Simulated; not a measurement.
**ClFH2OSi: molecular dynamics**

Aim: follow the molecule's vibrations and see whether its bonds hold. The start is relaxed first. Runs: 250 steps of 0.25 fs under a Nosé-Hoover thermostat at 500 K; 250 steps of 0.5 fs under a Nosé-Hoover thermostat at 400 K. SMILES of the start: O[Si@@H](F)Cl.

Program: an electronic-structure code. Level of theory: RKS PBE/6-31G. These are calculated values, not measurements.

### Step 1. The structure to begin with

Bond lengths: Si1–F2 1.590 Å, Si1–H3 1.460 Å, Si1–O4 1.679 Å, O4–H5 1.010 Å, Si1–Cl6 2.128 Å. Angles: F2–Si1–H3 109.5°, F2–Si1–O4 109.5°, F2–Si1–Cl6 109.5°, H3–Si1–O4 109.5°, H3–Si1–Cl6 109.5°, O4–Si1–Cl6 109.5°, Si1–O4–H5 109.5°.

Coordinates:

```xyz
6

Si    0.0000    0.0000    0.0000
F     0.0000    0.0000    1.5900
H     1.3768    0.0000   -0.4862
O    -0.7913    1.3709   -0.5594
H    -1.7491    1.1401   -0.7818
Cl   -1.0032   -1.7381   -0.7093
```

### Step 2. Preparing the start

input.yaml reads:

```yaml
crystal:
  periodic: [false, false, false]
  atoms:
    - { symbol: Si, position_ang: [0.0, 0.0, 0.0] }
    - { symbol: F, position_ang: [0.0, 0.0, 1.59] }
    - { symbol: H, position_ang: [1.3768, 0.0, -0.4862] }
    - { symbol: O, position_ang: [-0.7913, 1.3709, -0.5594] }
    - { symbol: H, position_ang: [-1.7491, 1.1401, -0.7818] }
    - { symbol: Cl, position_ang: [-1.0032, -1.7381, -0.7093] }
basis:
  gaussian: { orbitals: "6-31G" }
hamiltonian:
  xc: pbe
relax:
  f_tol: 0.02
  max_steps: 40
output:
  orbitals: {}
```

Run with:

```console
$ dft run input.yaml --threads 1 --pin off --max-ram 2048MiB --backend cpu --events-out ev --progress --plain --runs-dir out
```

The log of the run, shortened:

```text
Warning: RAYON_NUM_THREADS=1 ignored (pool sized by the plan → 1); use --threads N
[...]
Functional definition: PBE
[...]
554 factors; integrals over basis functions are off by at most 1.8e-4 eV
[...]
mean field -25182.11536818 eV, -925.4256707296 hartree, gradient 2.2e-5 eV, S^2 0.000000; 0 other end points of the search recorded, 0 dependent functions left out
[...]
reference -25182.11540149 eV, -925.4256719539 hartree; 25, 25 occupied and 23, 23 virtual orbitals, 554 factors
relax step   1: F+E_penalty+E_count = -25182.11536818 eV  Δ(F+E_penalty+E_count) = +0.000e0 eV  max|allowed force component| = 3.978e0 eV/Å  Δτ_max = 0.0000 Å  (24 SCF iters, accepted)
[...]
relax step   7: F+E_penalty+E_count = -25182.50725473 eV  Δ(F+E_penalty+E_count) = -4.084e-3 eV  max|allowed force component| = 3.091e-2 eV/Å  Δτ_max = 0.0505 Å  (27 SCF iters, accepted)
[...]
relax step   8: F+E_penalty+E_count = -25182.50739958 eV  Δ(F+E_penalty+E_count) = -1.448e-4 eV  max|allowed force component| = 1.014e-2 eV/Å  Δτ_max = 0.0110 Å  (23 SCF iters, accepted)
554 factors; integrals over basis functions are off by at most 1.9e-4 eV
[...]
mean field -25182.50739958 eV, -925.4400776179 hartree, gradient 1.3e-5 eV, S^2 0.000000; 1 other end points of the search recorded, 0 dependent functions left out
[...]
reference -25182.50743282 eV, -925.4400788394 hartree; 25, 25 occupied and 23, 23 virtual orbitals, 554 factors
Total energy: -25182.50743282 eV, -925.4400788394 hartree
Atom 0 at     0.001876    -0.046922    -0.053462 Å, force    -0.005217     0.010135     0.001475 eV/Å
Atom 1 at    -0.093070    -0.030397     1.645455 Å, force     0.001715    -0.002174    -0.002615 eV/Å
Atom 2 at     1.419493     0.036964    -0.509741 Å, force     0.000946     0.001674     0.001215 eV/Å
Atom 3 at    -0.815692     1.289286    -0.726971 Å, force     0.002167    -0.003907    -0.000850 eV/Å
Atom 4 at    -1.777985     1.454067    -0.634122 Å, force     0.002911    -0.001339     0.001236 eV/Å
Atom 5 at    -0.901422    -1.930098    -0.667859 Å, force    -0.002522    -0.004390    -0.000462 eV/Å
Dipole moment:    -0.051844     0.292276    -0.141619 e Å
```

Wall time 18 s (1 thread of Arm Neoverse V1, shared host); peak memory 0.14 GiB.

The steps of the relaxation:

```
step  energy from step 1 (eV)  largest force component (eV/Å)
   1                   0.0000                          3.9782
   2                  -0.2592                          2.0739
   3                  -0.3656                          0.4205
  4x                  -0.3440                          1.4369
   5                  -0.3826                          0.1346
   6                  -0.3878                          0.4127
   7                  -0.3919                          0.0309
   8                  -0.3920                          0.0101
```

Step 1 is the start. 1 step was tried and not accepted (4; marked x where the table lists them).

After: Bond lengths: Si1–F2 1.702 Å, Si1–H3 1.492 Å, Si1–O4 1.705 Å, O4–H5 0.981 Å, Si1–Cl6 2.177 Å. Angles: F2–Si1–H3 111.0°, F2–Si1–O4 111.1°, F2–Si1–Cl6 105.5°, H3–Si1–O4 106.9°, H3–Si1–Cl6 110.9°, O4–Si1–Cl6 111.6°, Si1–O4–H5 124.4°.

### Step 3. Run 1

250 steps of 0.25 fs under a Nosé-Hoover thermostat at 500 K, from the relaxed start.

input.yaml reads:

```yaml
crystal:
  periodic: [false, false, false]
  atoms:
    - { symbol: Si, position_ang: [0.001876, -0.046922, -0.053462] }
    - { symbol: F, position_ang: [-0.09307, -0.030397, 1.645455] }
    - { symbol: H, position_ang: [1.419493, 0.036964, -0.509741] }
    - { symbol: O, position_ang: [-0.815692, 1.289286, -0.726971] }
    - { symbol: H, position_ang: [-1.777985, 1.454067, -0.634122] }
    - { symbol: Cl, position_ang: [-0.901422, -1.930098, -0.667859] }
basis:
  gaussian: { orbitals: "6-31G" }
hamiltonian:
  xc: pbe
md:
  timestep: 0.25
  n_steps: 250
  ensemble: nvt_nose_hoover
  temperature: 500.0
  initial_velocities: maxwell_boltzmann
  seed: 111288
  nose_hoover: { tau: 100.0, chain_length: 1 }
```

Run with:

```console
$ dft run input.yaml --threads 1 --pin off --max-ram 2048MiB --backend cpu --events-out ev --progress --plain --runs-dir out
```

The log of the run, shortened:

```text
Warning: RAYON_NUM_THREADS=1 ignored (pool sized by the plan → 1); use --threads N
[...]
[... 1 set-up line as earlier in the session ...]
[...]
550 factors; integrals over basis functions are off by at most 1.5e-4 eV
[...]
mean field -25182.50734363 eV, -925.4400755620 hartree, gradient 2.5e-5 eV, S^2 0.000000; 0 other end points of the search recorded, 0 dependent functions left out
[...]
reference -25182.50737666 eV, -925.4400767756 hartree; 25, 25 occupied and 23, 23 virtual orbitals, 550 factors
md step     0: t =     0.00 fs  T =   500.0 K  F+E_penalty+E_count = -25182.50734363 eV  E_kin = 0.258520 eV  conserved = -25182.24882364 eV  (24 SCF iters)
[...]
md step    18: t =     4.50 fs  T =   417.5 K  F+E_penalty+E_count = -25182.46453355 eV  E_kin = 0.215877 eV  conserved = -25182.24872140 eV  (22 SCF iters)
[...]
md step    36: t =     9.00 fs  T =   396.4 K  F+E_penalty+E_count = -25182.45342532 eV  E_kin = 0.204939 eV  conserved = -25182.24879490 eV  (28 SCF iters)
[...]
md step    54: t =    13.50 fs  T =   330.8 K  F+E_penalty+E_count = -25182.41913341 eV  E_kin = 0.171052 eV  conserved = -25182.24878451 eV  (22 SCF iters)
[...]
md step    72: t =    18.00 fs  T =   249.6 K  F+E_penalty+E_count = -25182.37651862 eV  E_kin = 0.129071 eV  conserved = -25182.24871685 eV  (22 SCF iters)
md step    73: t =    18.25 fs  T =   248.5 K  F+E_penalty+E_count = -25182.37591220 eV  E_kin = 0.128478 eV  conserved = -25182.24874425 eV  (22 SCF iters)
md step    74: t =    18.50 fs  T =   241.7 K  F+E_penalty+E_count = -25182.37237107 eV  E_kin = 0.124974 eV  conserved = -25182.24874863 eV  (22 SCF iters)
```

### Step 4. The log goes on: dynamics from the start

Output, continued, shortened:

```text
md step    75: t =    18.75 fs  T =   229.3 K  F+E_penalty+E_count = -25182.36589817 eV  E_kin = 0.118564 eV  conserved = -25182.24872507 eV  (21 SCF iters)
[...]
md step    99: t =    24.75 fs  T =   109.7 K  F+E_penalty+E_count = -25182.30266629 eV  E_kin = 0.056702 eV  conserved = -25182.24837299 eV  (21 SCF iters)
[...]
md step   123: t =    30.75 fs  T =   196.7 K  F+E_penalty+E_count = -25182.34675652 eV  E_kin = 0.101717 eV  conserved = -25182.24865549 eV  (21 SCF iters)
[...]
md step   147: t =    36.75 fs  T =   287.2 K  F+E_penalty+E_count = -25182.39180695 eV  E_kin = 0.148478 eV  conserved = -25182.24880348 eV  (28 SCF iters)
[...]
md step   170: t =    42.50 fs  T =   206.9 K  F+E_penalty+E_count = -25182.34712563 eV  E_kin = 0.106952 eV  conserved = -25182.24844300 eV  (22 SCF iters)
md step   171: t =    42.75 fs  T =   198.6 K  F+E_penalty+E_count = -25182.34270954 eV  E_kin = 0.102679 eV  conserved = -25182.24841250 eV  (22 SCF iters)
```

### Step 5. The output, continued: dynamics from the start

The log, continued, shortened:

```text
md step   172: t =    43.00 fs  T =   194.2 K  F+E_penalty+E_count = -25182.34033421 eV  E_kin = 0.100432 eV  conserved = -25182.24839309 eV  (23 SCF iters)
[...]
md step   191: t =    47.75 fs  T =   177.5 K  F+E_penalty+E_count = -25182.32869928 eV  E_kin = 0.091770 eV  conserved = -25182.24828729 eV  (22 SCF iters)
[...]
md step   210: t =    52.50 fs  T =   214.2 K  F+E_penalty+E_count = -25182.34477433 eV  E_kin = 0.110743 eV  conserved = -25182.24839683 eV  (22 SCF iters)
[...]
md step   229: t =    57.25 fs  T =   182.6 K  F+E_penalty+E_count = -25182.32502270 eV  E_kin = 0.094408 eV  conserved = -25182.24826018 eV  (22 SCF iters)
[...]
md step   248: t =    62.00 fs  T =   181.8 K  F+E_penalty+E_count = -25182.32075388 eV  E_kin = 0.093980 eV  conserved = -25182.24832538 eV  (22 SCF iters)
md step   249: t =    62.25 fs  T =   180.1 K  F+E_penalty+E_count = -25182.31975669 eV  E_kin = 0.093127 eV  conserved = -25182.24832769 eV  (22 SCF iters)
[...]
md step   250: t =    62.50 fs  T =   184.3 K  F+E_penalty+E_count = -25182.32176541 eV  E_kin = 0.095266 eV  conserved = -25182.24834409 eV  (26 SCF iters)
Total energy: -25182.32179851 eV, -925.4332569045 hartree
Atom 0 at    -0.040630    -0.023951    -0.084684 Å, force     0.829201    -0.115034    -0.611359 eV/Å
Atom 1 at    -0.127790    -0.078933     1.609133 Å, force    -0.033473     0.208349     0.187770 eV/Å
Atom 2 at     1.420721     0.014000    -0.598705 Å, force    -0.831367    -0.032769     0.263144 eV/Å
Atom 3 at    -0.767165     1.415675    -0.721589 Å, force    -1.350548     0.542640     1.235742 eV/Å
Atom 4 at    -1.537104     1.902109    -0.223344 Å, force     1.403111    -1.087732    -1.023773 eV/Å
Atom 5 at    -0.877925    -1.991413    -0.635238 Å, force    -0.016925     0.484547    -0.051524 eV/Å
Dipole moment:    -0.016110     0.472320     0.011120 e Å
```

Wall time 6.6 min (1 thread of Arm Neoverse V1, shared host); peak memory 0.087 GiB.

### Step 6. The trajectory

The trajectory, every 10 steps (energies from step 0):

```
time (fs)  T (K)  potential energy change (meV/atom)  conserved energy change (meV/atom)
      0.0    500                                 0.0                                0.00
      2.5    350                                13.0                                0.08
      5.0    394                                 9.2                                0.03
      7.5    344                                13.6                                0.06
     10.0    322                                15.4                                0.03
     12.5    284                                18.7                                0.03
     15.0    245                                22.2                                0.06
     17.5    238                                22.8                                0.03
     20.0    139                                31.4                                0.08
     22.5    266                                20.5                                0.00
     25.0    100                                34.9                                0.08
     27.5    206                                25.8                                0.01
     30.0    145                                31.2                                0.07
     32.5    186                                27.8                                0.04
     35.0    146                                31.3                                0.07
     37.5    267                                21.1                                0.02
     40.0    237                                23.9                                0.03
     42.5    207                                26.7                                0.06
     45.0    293                                19.5                                0.03
     47.5    194                                28.3                                0.08
     50.0    293                                20.0                                0.01
     52.5    214                                27.1                                0.07
     55.0    290                                20.8                                0.02
     57.5    190                                29.7                                0.09
     60.0    326                                18.3                                0.02
     62.5    184                                30.9                                0.08
```

time (fs), T (K) and a bar:
```
      0.0        500 ##############################
      2.8        359 ###################
      5.5        362 ###################
      8.2        384 #####################
     10.8        239 #########
     13.5        331 ################
     16.2        199 ######
     19.0        212 #######
     21.8        233 #########
     24.5        124 
     27.2        199 ######
     30.0        145 ##
     32.5        186 #####
     35.2        170 ####
     38.0        229 ########
     40.8        269 ############
     43.5        199 ######
     46.2        307 ###############
     49.0        218 ########
     51.8        242 #########
     54.2        268 ###########
     57.0        184 #####
     59.8        338 #################
     62.5        184 #####
```

(Continued in part 2 of 2.)
